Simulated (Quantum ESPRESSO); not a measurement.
Na2Sc:

```
Na Sc
1.0
     3.37309    0.00000    0.00000
    -1.68654    2.92118    0.00000
     0.00000    0.00000    5.63005
Na Sc
2 1
Cartesian
  0.0000 1.9475 1.4075
  1.6865 0.9737 4.2225
  0.0000 0.0000 0.0000
```

The cell was built by a generator and needn't be a form met in nature.

Base run:

| Quantity | Value |
| --- | --- |
| Program | Quantum ESPRESSO 7.5 |
| Functional | PBE |
| Potentials or basis | SSSP 1.3 efficiency PBE |
| Cutoff | 816 eV |
| Density cutoff | 5987 eV |
| k mesh | 9 × 9 × 5 |
| Occupations | fermi-dirac, width 0.05 eV |
| Spin | no spin polarisation |

Its results: band gap on the k mesh none (metal or under the smearing width); pressure 29.5 GPa; largest force 3.979 eV/Å.

The run is repeated on the same cell with these changes: functional from PBE to vdW-DF; occupations from fermi-dirac, width 0.05 eV to cold, width 0.05 eV. What comes out?

Band gap on the k mesh none (metal or under the smearing width); pressure 30.1 GPa; largest force 3.952 eV/Å.

Caveats: the pressure on the cell as given is tens of GPa; forces of over 1 eV/Å show positions far from the minimum, so gaps and moduli don't describe the material at rest (some runs); the potentials were made for another functional, which shifts forces and pressure (some runs).

Wall time of the runs with 3 atoms in the input: PBE single point, 28 s; vdW-DF band structure, 2.9 min. They ran on one thread of AMD EPYC 9R45 (Zen 5). The times give a sense of scale, and aren't a controlled comparison. The hosts were shared with other jobs, which can slow a run.
